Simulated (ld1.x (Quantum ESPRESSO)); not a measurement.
# A PAW potential for iron, from input to tests

Task: generate the file, and judge it by its errors in other configurations, its logarithmic derivatives, its ghosts and its cutoff.

The numbers are computed with ld1.x (Quantum ESPRESSO) 7.5 (PBE, scalar-relativistic, spin-unpolarised reference atom).

**1. Settings**

Typed settings, in words:

- element: iron (Fe, Z = 26)
- type: PAW
- frozen core: [Ne]
- valence charge: 16
- reference configuration: 3s2 3p6 3d6 4s0 4p0 (charge +2)
- partial waves: 3s (bound): rcut 1.25, rcutus 1.70 bohr; 4s (bound, empty): rcut 1.25, rcutus 1.70 bohr; 3p (bound): rcut 1.15, rcutus 1.35 bohr; 4p (bound, empty): rcut 1.15, rcutus 1.35 bohr; 3d (bound): rcut 0.95, rcutus 1.05 bohr; 3d channel at 0.15 Ry: rcut 0.95, rcutus 1.05 bohr; 4f channel at -0.05 Ry: rcut 1.35, rcutus 1.70 bohr; 4f channel at 0.4 Ry: rcut 1.35, rcutus 1.70 bohr
- local potential: all-electron potential smoothed inside 1.00 bohr (lloc = -1)
- core correction: Bessel-smoothed model core inside 0.50 bohr
- augmentation charge: BESSEL, radius 0.70 bohr

The outer shells as boxes (Hund's rule for the drawing; the calculation is spin-unpolarised):

```
[Ne] core
3s [↑↓]
3p [↑↓][↑↓][↑↓]
3d [↑↓][↑ ][↑ ][↑ ][↑ ]
4s [  ]
4p [  ][  ][  ]
```

The nodes and maxima of the atom's own shells, from an earlier all-electron run, set the scale for the radii.

All-electron outer shells of the reference configuration (PBE, scalar-relativistic, ld1.x):

| shell | level (eV) | outermost node (bohr) | outermost maximum (bohr) |
| --- | --- | --- | --- |
| 2p | -716.69 | – | 0.18 |
| 3s | -112.47 | 0.33 | 0.70 |
| 3p | -78.51 | 0.30 | 0.72 |
| 3d | -25.72 | – | 0.71 |
| 4s | -20.20 | 1.00 | 2.18 |
| 4p | -14.30 | 1.08 | 2.60 |
| 4f | -3.74 | – | 6.55 |

**2. Generating the potential**

File Fe.in:

```
 &input
   title='Fe', zed=26., rel=1, dft='PBE', iswitch=3,
   config='[Ar] 3d6 4s0 4p0 4f-2',
   nld=4, rlderiv=1.85, eminld=-10.0, emaxld=5.0, deld=0.04
 /
 &inputp
   pseudotype=3, lpaw=.true., tm=.true., lloc=-1, rcloc=1.00,
   nlcc=.true., new_core_ps=.true., rcore=0.50,
   which_augfun='BESSEL', rmatch_augfun=0.70,
   file_pseudopw='Fe.UPF', file_wfcaegen='ae.wfc', file_wfcncgen='nc.wfc', file_beta='beta', file_chi='chi', file_wfcusgen='us.wfc'
 /
8
3S  1  0   2.00   0.00  1.25  1.70  0.0
4S  2  0   0.00   0.00  1.25  1.70  0.0
3P  2  1   6.00   0.00  1.15  1.35  0.0
4P  3  1   0.00   0.00  1.15  1.35  0.0
3D  3  2   6.00   0.00  0.95  1.05  0.0
3D  3  2   0.00   0.15  0.95  1.05  0.0
4F  4  3  -2.00  -0.05  1.35  1.70  0.0
4F  4  3  -2.00   0.40  1.35  1.70  0.0
 &test
   configts(1)='3s2 3p6 3d6 4s0 4p0'
 /
```

The run is started by

```console
ld1.x < Fe.in > Fe.out
```

Output in Fe.out (without the banner and most projector matrices):

```text
     Program LD1 v.7.5
     --------------------------- All-electron run ----------------------------

     Fe
     scalar relativistic calculation

     atomic number is 26.00
     dft =PBE   lsd =0 sic =0 latt =0  beta=0.20 tr2=1.0E-14
     Exchange-correlation= PBE
                           (   1   4   3   4   0   0   0)
     mesh =1191 r(mesh) = 101.18024 a.u. xmin = -7.00 dx = 0.01250
     1 Ry =  13.60569312 eV, c = 137.03599908

     n l     nl                  e(Ry)          e(Ha)          e(eV)
     1 0     1S 1( 2.00)      -515.7838      -257.8919     -7017.5962
     2 0     2S 1( 2.00)       -61.5863       -30.7932      -837.9244
     2 1     2P 1( 6.00)       -52.6758       -26.3379      -716.6913
     3 0     3S 1( 2.00)        -8.2665        -4.1333      -112.4716
     3 1     3P 1( 6.00)        -5.7707        -2.8853       -78.5140
     3 2     3D 1( 6.00)        -1.8902        -0.9451       -25.7173
     4 0     4S 1( 0.00)        -1.4846        -0.7423       -20.1993
     4 1     4P 1( 0.00)        -1.0509        -0.5254       -14.2979

     final scf error:  1.2E-15 reached in  23 iterations

     Etot =   -2543.069838 Ry,   -1271.534919 Ha,  -34600.227810 eV

     Ekin =    2573.545546 Ry,    1286.772773 Ha,   35014.870940 eV
     Encl =   -6048.887381 Ry,   -3024.443691 Ha,  -82299.305445 eV
     Eh   =    1042.597227 Ry,     521.298614 Ha,   14185.257922 eV
     Exc  =    -110.325230 Ry,     -55.162615 Ha,   -1501.051227 eV

     normalization and overlap integrals

     s(1S/1S) =  1.000000  <r> =   0.0585  <r2> =    0.0046  r(max) =   0.0385
     s(2S/2S) =  1.000000  <r> =   0.2669  <r2> =    0.0841  r(max) =   0.2213
     s(2P/2P) =  1.000000  <r> =   0.2355  <r2> =    0.0682  r(max) =   0.1790
     s(3S/3S) =  1.000000  <r> =   0.8113  <r2> =    0.7598  r(max) =   0.6990
     s(3P/3P) =  1.000000  <r> =   0.8579  <r2> =    0.8678  r(max) =   0.7167
     s(3D/3D) =  1.000000  <r> =   1.0809  <r2> =    1.5172  r(max) =   0.7078
     s(4S/4S) =  1.000000  <r> =   2.5039  <r2> =    7.1067  r(max) =   2.1802
     s(4P/4P) =  1.000000  <r> =   2.9875  <r2> =   10.1516  r(max) =   2.5971

     ------------------------ End of All-electron run ------------------------

     --------------------- Generating PAW atomic setup --------------------

      Generating local potential from pseudized AE potential:
      Matching radius rcloc =   1.0000

      Local pseudo, rcloc= 0.992 Estimated cut-off energy=    24.47 Ry

      Computing core charge for nlcc:

       r > 0.51 : true rho core
      Core charge pseudized with two Bessel functions
      Integrated core pseudo-charge :   4.28
      Wfc-us  3S rcutus= 1.719  Estimated cut-off energy=    19.39 Ry
      Wfc-us  4S rcutus= 1.719  Estimated cut-off energy=    40.19 Ry
      Wfc-us  3P rcutus= 1.339  Estimated cut-off energy=    46.60 Ry
      Wfc-us  4P rcutus= 1.339  Estimated cut-off energy=    86.46 Ry
      Wfc-us  3D rcutus= 1.043  Estimated cut-off energy=   104.43 Ry
      Wfc-us  3D rcutus= 1.043  Estimated cut-off energy=   114.53 Ry
      Wfc-us  4F rcutus= 1.719  Estimated cut-off energy=    47.81 Ry
      Wfc-us  4F rcutus= 1.719  Estimated cut-off energy=    48.18 Ry

     Required augmentation: BESSEL   radius:    0.700000
     Suggested rho cutoff for augmentation: 308.59 Ry

     Estimated PAW energy = -326.775414 Ryd

     The PAW screened D coefficients
     0.91350     8.04774     0.00000     0.00000     0.00000     0.00000
     0.00000     0.00000
     8.04774     9.00606     0.00000     0.00000     0.00000     0.00000
     0.00000     0.00000
     0.00000     0.00000    -0.65460     0.93417     0.00000     0.00000
     0.00000     0.00000
     0.00000     0.00000     0.93417     0.34332     0.00000     0.00000
     0.00000     0.00000
     0.00000     0.00000     0.00000     0.00000    -1.88404    -1.29175
     0.00000     0.00000
     0.00000     0.00000     0.00000     0.00000    -1.29175    -0.86207
     0.00000     0.00000
     0.00000     0.00000     0.00000     0.00000     0.00000     0.00000
    -0.00681    -0.00764
     0.00000     0.00000     0.00000     0.00000     0.00000     0.00000
    -0.00764    -0.00827

     The PAW descreened D coefficients (US)
    12.63983    -4.24643     0.00000     0.00000     0.00000     0.00000
     0.00000     0.00000
    -4.24643    -7.86880     0.00000     0.00000     0.00000     0.00000
     0.00000     0.00000
     0.00000     0.00000     6.32702    -0.93590     0.00000     0.00000
     0.00000     0.00000
     0.00000     0.00000    -0.93590    -1.79463     0.00000     0.00000
     0.00000     0.00000
     0.00000     0.00000     0.00000     0.00000     3.19196     2.66136
     0.00000     0.00000
     0.00000     0.00000     0.00000     0.00000     2.66136     2.20454
     0.00000     0.00000
     0.00000     0.00000     0.00000     0.00000     0.00000     0.00000
    -0.08500    -0.07316
     0.00000     0.00000     0.00000     0.00000     0.00000     0.00000
    -0.07316    -0.06010

     ------------------- End of pseudopotential generation -------------------

     [... the all-electron block is printed once more ...]


     Computing logarithmic derivative in   1.84167
     Computing logarithmic derivative in   1.84167
     Computing the partial wave expansion
     R is outside the sphere for l=    0 j= 0.00
     R is outside the sphere for l=    0 j= 0.00
     R is outside the sphere for l=    1 j= 0.00
     R is outside the sphere for l=    1 j= 0.00
     R is outside the sphere for l=    2 j= 0.00
     R is outside the sphere for l=    2 j= 0.00
     R is outside the sphere for l=    3 j= 0.00
     R is outside the sphere for l=    3 j= 0.00

     ---------------------- Testing the pseudopotential ----------------------

     Fe
     scalar relativistic calculation

     atomic number is 26.00   valence charge is 16.00
     dft = SLA  PW   PBX  PBC   lsd =0 sic =0 latt =0  beta=0.20 tr2=1.0E-14
     mesh =1191 r(mesh) = 101.18024 xmin = -7.00 dx = 0.01250

     n l     nl             e AE (Ry)        e PS (Ry)    De AE-PS (Ry)
     1 0     3S   1( 2.00)       -8.26651       -8.26652        0.00001
     2 1     3P   1( 6.00)       -5.77068       -5.77068        0.00001
     3 2     3D   1( 6.00)       -1.89018       -1.89019        0.00001
     2 0     4S   1( 0.00)       -1.48462       -1.48463        0.00000
     3 1     4P   1( 0.00)       -1.05088       -1.05087       -0.00001

     eps = 7.3E-15  iter =  5

     Etot =   -2543.069838 Ry,   -1271.534919 Ha,  -34600.227810 eV
     Etotps =  -326.775438 Ry,    -163.387719 Ha,   -4446.006323 eV

     Ekin =     278.107201 Ry,     139.053601 Ha,    3783.841237 eV
     Encl =    -685.216300 Ry,    -342.608150 Ha,   -9322.842699 eV
     Ehrt =     190.658881 Ry,      95.329441 Ha,    2594.046231 eV
     Ecxc =    -110.325220 Ry,     -55.162610 Ha,   -1501.051093 eV
     (Ecc =     -16.336704 Ry,      -8.168352 Ha,    -222.272175 eV)

     ---------------------- End of pseudopotential test ----------------------
```

Wall time 2.4 s (1 thread of Neoverse-V1, shared host). This counts the later configuration tests of the new file too.

All-electron and pseudo partial waves u(r) = r·R(r), from the program's wave files:

| r (bohr) | 3d AE | 3d PS | 4s AE | 4s PS |
| --- | --- | --- | --- | --- |
| 0.085 | 0.0486 | 0.0056 | -0.0318 | 0.2795 |
| 0.170 | 0.2137 | 0.0420 | -0.2033 | 0.5373 |
| 0.255 | 0.4214 | 0.1289 | -0.1279 | 0.7539 |
| 0.340 | 0.6110 | 0.2674 | 0.0457 | 0.9139 |
| 0.425 | 0.7574 | 0.4402 | 0.2047 | 1.0076 |
| 0.510 | 0.8573 | 0.6175 | 0.3042 | 1.0318 |
| 0.595 | 0.9148 | 0.7679 | 0.3384 | 0.9893 |
| 0.680 | 0.9380 | 0.8692 | 0.3176 | 0.8888 |
| 0.765 | 0.9357 | 0.9148 | 0.2575 | 0.7432 |
| 0.850 | 0.9156 | 0.9138 | 0.1724 | 0.5678 |
| 0.935 | 0.8839 | 0.8848 | 0.0741 | 0.3785 |
| 1.020 | 0.8451 | 0.8451 | -0.0289 | 0.1900 |
| 1.105 | 0.8021 | 0.8021 | -0.1307 | 0.0140 |
| 1.190 | 0.7573 | 0.7573 | -0.2273 | -0.1413 |
| 1.275 | 0.7121 | 0.7121 | -0.3162 | -0.2720 |
| 1.360 | 0.6674 | 0.6674 | -0.3961 | -0.3775 |
| 1.445 | 0.6239 | 0.6239 | -0.4663 | -0.4608 |
| 1.530 | 0.5821 | 0.5821 | -0.5266 | -0.5259 |
| 1.615 | 0.5420 | 0.5420 | -0.5775 | -0.5776 |
| 1.700 | 0.5040 | 0.5040 | -0.6191 | -0.6191 |
| 1.785 | 0.4680 | 0.4680 | -0.6522 | -0.6522 |
| 1.870 | 0.4341 | 0.4341 | -0.6773 | -0.6773 |
| 1.955 | 0.4022 | 0.4022 | -0.6953 | -0.6953 |
| 2.040 | 0.3723 | 0.3723 | -0.7068 | -0.7068 |
| 2.125 | 0.3443 | 0.3443 | -0.7125 | -0.7125 |
| 2.210 | 0.3182 | 0.3182 | -0.7130 | -0.7130 |

**3. Configuration tests**

File Fe.test.in:

```
 &input
   title='Fe', zed=26., rel=1, dft='PBE', iswitch=2,
   config='[Ar] 3d6 4s0 4p0 4f-2'
 /
 &test
   file_pseudo='Fe.UPF', nconf=8,
   configts(1)='3s2 3p6 3d6 4s0 4p0',
   configts(2)='3s2 3p6 3d6 4s2 4p0',
   configts(3)='3s2 3p6 3d6 4s1 4p0',
   configts(4)='3s2 3p6 3d5 4s0 4p0',
   configts(5)='3s2 3p6 3d5 4s2 4p0',
   configts(6)='3s2 3p6 3d7 4s1 4p0',
   configts(7)='3s2 3p6 3d6 4s1 4p1',
   configts(8)='3s2 3p6 3d6.5 4s1.5 4p0'
 /
```

The run is started by

```console
ld1.x < Fe.test.in > Fe.test.out
```

Fe.test.out, the pseudopotential blocks, each with the warnings that came before it:

```text
     ---------------------- Testing the pseudopotential ----------------------

     Fe
     scalar relativistic calculation

     atomic number is 26.00   valence charge is 16.00
     dft =SLA  PW   PBX  PBC   lsd =0 sic =0 latt =0  beta=0.20 tr2=1.0E-14
     mesh =1191 r(mesh) = 101.18024 xmin = -7.00 dx = 0.01250

     n l     nl             e AE (Ry)        e PS (Ry)    De AE-PS (Ry)
     1 0     3S   1( 2.00)       -8.26651       -8.26652        0.00001
     2 1     3P   1( 6.00)       -5.77068       -5.77068        0.00001
     3 2     3D   1( 6.00)       -1.89018       -1.89019        0.00001
     2 0     4S   1( 0.00)       -1.48462       -1.48463        0.00000
     3 1     4P   1( 0.00)       -1.05088       -1.05087       -0.00001

     eps = 7.3E-15  iter =  5

     Etot =   -2543.069838 Ry,   -1271.534919 Ha,  -34600.227810 eV
     Etotps =  -326.775438 Ry,    -163.387719 Ha,   -4446.006323 eV

     Ekin =     278.107201 Ry,     139.053601 Ha,    3783.841237 eV
     Encl =    -685.216300 Ry,    -342.608150 Ha,   -9322.842699 eV
     Ehrt =     190.658881 Ry,      95.329441 Ha,    2594.046231 eV
     Ecxc =    -110.325220 Ry,     -55.162610 Ha,   -1501.051093 eV
     (Ecc =     -16.336704 Ry,      -8.168352 Ha,    -222.272175 eV)

     ---------------------- End of pseudopotential test ----------------------

     ---------------------- Testing the pseudopotential ----------------------

     Fe
     [...]
     n l     nl             e AE (Ry)        e PS (Ry)    De AE-PS (Ry)
     1 0     3S   1( 2.00)       -6.91016       -6.89907       -0.01109  !
     2 1     3P   1( 6.00)       -4.41305       -4.40555       -0.00751  !
     3 2     3D   1( 6.00)       -0.55159       -0.54620       -0.00539  !
     2 0     4S   1( 2.00)       -0.38894       -0.39232        0.00338
     3 1     4P   1( 0.00)       -0.09741       -0.09622       -0.00119

     eps = 4.8E-15  iter = 26

     Etot =   -2544.902313 Ry,   -1272.451157 Ha,  -34625.159902 eV
     Etotps =  -328.612976 Ry,    -164.306488 Ha,   -4471.007309 eV
     dEtot_ae =      -1.832475 Ry
     dEtot_ps =      -1.837539 Ry,   Delta E=       0.005064 Ry

     [...]
     ---------------------- End of pseudopotential test ----------------------

     ---------------------- Testing the pseudopotential ----------------------

     Fe
     [...]
     n l     nl             e AE (Ry)        e PS (Ry)    De AE-PS (Ry)
     1 0     3S   1( 2.00)       -7.53679       -7.53231       -0.00448
     2 1     3P   1( 6.00)       -5.04068       -5.03813       -0.00255
     3 2     3D   1( 6.00)       -1.17273       -1.17115       -0.00157
     2 0     4S   1( 1.00)       -0.90612       -0.90901        0.00289
     3 1     4P   1( 0.00)       -0.53939       -0.53944        0.00005

     eps = 2.8E-15  iter = 17

     Etot =   -2544.260749 Ry,   -1272.130374 Ha,  -34616.430970 eV
     Etotps =  -327.967953 Ry,    -163.983977 Ha,   -4462.231325 eV
     dEtot_ae =      -1.190910 Ry
     dEtot_ps =      -1.192516 Ry,   Delta E=       0.001605 Ry

     [...]
     ---------------------- End of pseudopotential test ----------------------

     ---------------------- Testing the pseudopotential ----------------------

     Fe
     [...]
     n l     nl             e AE (Ry)        e PS (Ry)    De AE-PS (Ry)
     1 0     3S   1( 2.00)       -9.64074       -9.63693       -0.00381
     2 1     3P   1( 6.00)       -7.12652       -7.12209       -0.00442
     3 2     3D   1( 5.00)       -3.17627       -3.17260       -0.00368
     2 0     4S   1( 0.00)       -2.30054       -2.30200        0.00146
     3 1     4P   1( 0.00)       -1.77381       -1.77439        0.00058

     eps = 3.1E-15  iter = 11

     Etot =   -2540.554477 Ry,   -1270.277238 Ha,  -34566.004573 eV
     Etotps =  -324.261399 Ry,    -162.130699 Ha,   -4411.801085 eV
     dEtot_ae =       2.515362 Ry
     dEtot_ps =       2.514039 Ry,   Delta E=       0.001323 Ry

     [...]
     ---------------------- End of pseudopotential test ----------------------

     Warning: n=1, l=0 expected 0 nodes, found 1
     ---------------------- Testing the pseudopotential ----------------------

     Fe
     [...]
     n l     nl             e AE (Ry)        e PS (Ry)    De AE-PS (Ry)
     1 0     3S   1( 2.00)       -8.01781       -7.99204       -0.02577  !
     2 1     3P   1( 6.00)       -5.50615       -5.48452       -0.02163  !
     3 2     3D   1( 5.00)       -1.58249       -1.56571       -0.01678  !
     2 0     4S   1( 2.00)       -1.03275       -1.04484        0.01210  !
     3 1     4P   1( 0.00)       -0.62443       -0.62288       -0.00155

     eps = 3.7E-15  iter = 47

     Etot =   -2543.858154 Ry,   -1271.929077 Ha,  -34610.953398 eV
     Etotps =  -327.578669 Ry,    -163.789335 Ha,   -4456.934846 eV
     dEtot_ae =      -0.788316 Ry
     dEtot_ps =      -0.803232 Ry,   Delta E=       0.014915 Ry

     [...]
     ---------------------- End of pseudopotential test ----------------------

     ---------------------- Testing the pseudopotential ----------------------

     Fe
     [...]
     n l     nl             e AE (Ry)        e PS (Ry)    De AE-PS (Ry)
     1 0     3S   1( 2.00)       -6.57666       -6.57465       -0.00201
     2 1     3P   1( 6.00)       -4.08978       -4.08916       -0.00062
     3 2     3D   1( 7.00)       -0.28033       -0.27993       -0.00040
     2 0     4S   1( 1.00)       -0.31273       -0.31377        0.00104
     3 1     4P   1( 0.00)       -0.06376       -0.06362       -0.00013

     eps = 3.9E-15  iter = 15

     Etot =   -2544.960455 Ry,   -1272.480228 Ha,  -34625.950962 eV
     Etotps =  -328.666844 Ry,    -164.333422 Ha,   -4471.740224 eV
     dEtot_ae =      -1.890617 Ry
     dEtot_ps =      -1.891407 Ry,   Delta E=       0.000790 Ry

     [...]
     ---------------------- End of pseudopotential test ----------------------

     ---------------------- Testing the pseudopotential ----------------------

     Fe
     [...]
     n l     nl             e AE (Ry)        e PS (Ry)    De AE-PS (Ry)
     1 0     3S   1( 2.00)       -7.03813       -7.03358       -0.00455
     2 1     3P   1( 6.00)       -4.54137       -4.53857       -0.00280
     3 2     3D   1( 6.00)       -0.67538       -0.67359       -0.00179
     2 0     4S   1( 1.00)       -0.46745       -0.46970        0.00225
     3 1     4P   1( 1.00)       -0.15585       -0.15570       -0.00015

     eps = 1.2E-15  iter = 17

     Etot =   -2544.600603 Ry,   -1272.300302 Ha,  -34621.054926 eV
     Etotps =  -328.307777 Ry,    -164.153888 Ha,   -4466.854858 eV
     dEtot_ae =      -1.530765 Ry
     dEtot_ps =      -1.532339 Ry,   Delta E=       0.001574 Ry

     [...]
     ---------------------- End of pseudopotential test ----------------------

     ---------------------- Testing the pseudopotential ----------------------

     Fe
     [...]
     n l     nl             e AE (Ry)        e PS (Ry)    De AE-PS (Ry)
     1 0     3S   1( 2.00)       -6.72872       -6.72354       -0.00518  !
     2 1     3P   1( 6.00)       -4.23729       -4.23450       -0.00280
     3 2     3D   1( 6.50)       -0.40285       -0.40101       -0.00184
     2 0     4S   1( 1.50)       -0.34832       -0.35030        0.00198
     3 1     4P   1( 0.00)       -0.07918       -0.07871       -0.00048

     eps = 6.5E-15  iter = 19

     Etot =   -2544.955774 Ry,   -1272.477887 Ha,  -34625.887277 eV
     Etotps =  -328.663429 Ry,    -164.331715 Ha,   -4471.693761 eV
     dEtot_ae =      -1.885936 Ry
     dEtot_ps =      -1.887992 Ry,   Delta E=       0.002056 Ry

     [...]
     ---------------------- End of pseudopotential test ----------------------
```

Excitation and ionisation energies from 3s2 3p6 3d6 4s0 4p0, with the error of the potential. A star marks tests that logged a warning.

| valence configuration | charge | ΔE all-electron (eV) | error AE − PS (meV) |
| --- | --- | --- | --- |
| 3s2 3p6 3d6 4s2 4p0 | 0 | -24.932 | +69 |
| 3s2 3p6 3d6 4s1 4p0 | +1 | -16.203 | +22 |
| 3s2 3p6 3d5 4s0 4p0 | +3 | 34.223 | +18 |
| 3s2 3p6 3d5 4s2 4p0 * | +1 | -10.726 | +203 |
| 3s2 3p6 3d7 4s1 4p0 | 0 | -25.723 | +11 |
| 3s2 3p6 3d6 4s1 4p1 | 0 | -20.827 | +21 |
| 3s2 3p6 3d6.5 4s1.5 4p0 | 0 | -25.659 | +28 |

**4. Does it scatter like the atom?**

Taken from the files of the generation run. The phase is arctan(r·u′/u) with u = r·R, unwrapped, with energies in Ry. A pole is an energy at which the radial function vanishes at the test radius. The pseudo phase is shifted by a multiple of π to meet the all-electron one at the reference energy. Levels narrower than the energy grid can be missing from the poles. Left out: s, p, f, where the overlap operator is not positive , so their phases aren't trusted. The last column is the largest difference on the grid between −1 and +1 Ry.

| channel | radius (bohr) | reference (Ry) | poles AE | poles PS | window around the reference with phases within 0.05 rad (Ry) | largest difference near zero (rad) |
| --- | --- | --- | --- | --- | --- | --- |
| d | 1.84 | -1.89 | -1.32 | -1.32 | the whole range | 0.000 |

Phases (rad) along the scan:

```
E (Ry)    d AE    d PS
-10.00   1.388   1.388
 -9.52   1.382   1.382
 -9.04   1.377   1.377
 -8.56   1.370   1.370
 -8.08   1.363   1.363
 -7.60   1.355   1.355
 -7.12   1.346   1.346
 -6.64   1.336   1.336
 -6.16   1.324   1.324
 -5.68   1.309   1.309
 -5.20   1.292   1.292
 -4.72   1.269   1.269
 -4.24   1.240   1.240
 -3.76   1.196   1.196
 -3.28   1.125   1.125
 -2.80   0.974   0.974
 -2.32   0.419   0.419
 -1.84  -1.122  -1.122
 -1.36  -1.555  -1.555
 -0.88  -1.699  -1.699
 -0.40  -1.786  -1.786
  0.08  -1.861  -1.861
  0.56  -1.940  -1.940
  1.04  -2.039  -2.039
  1.52  -2.183  -2.183
  2.00  -2.417  -2.416
  2.48  -2.820  -2.819
  2.96  -3.393  -3.390
  3.44  -3.878  -3.875
  3.92  -4.166  -4.163
  4.40  -4.332  -4.330
  4.88  -4.438  -4.435
```

**5. Cutoff and ghost test in a Bessel basis**

A separate test, outside the generator: the pseudo-atom's Hamiltonian at the reference potential is diagonalised in spherical Bessel functions j_l(qr) that vanish at 20 bohr, with q² up to the cutoff.

No cutoffs are read. The overlap operator is not positive in s, p, f (lowest eigenvalue -4.744), so the test is not defined there. The ghost test is not conclusive.

**6. Outcome**

| quantity | value |
| --- | --- |
| cutoffs | not determined |
| bound ghosts | not determined |
| largest test error (AE − PS) | +203 meV, for 3s2 3p6 3d5 4s2 4p0 (this test logged a warning) |
| largest phase difference near zero energy, channels read | 0.000 rad |
| lowest eigenvalue of the overlap (Bessel basis) | -4.744 (f) |

The overlap operator is not positive definite in s, p, f, so a plane-wave run would break down once the basis is large enough. The worst unpolarised test, 3s2 3p6 3d5 4s2 4p0, is off by 203 meV on 10.7 eV; by total energies transferability rates as poor. No cutoffs are read. Ghosts could not be judged. Near zero energy the phases of the channels with partial waves that could be evaluated agree within 0.001 rad. These are tests on the free atom; a crystal test is still owed.
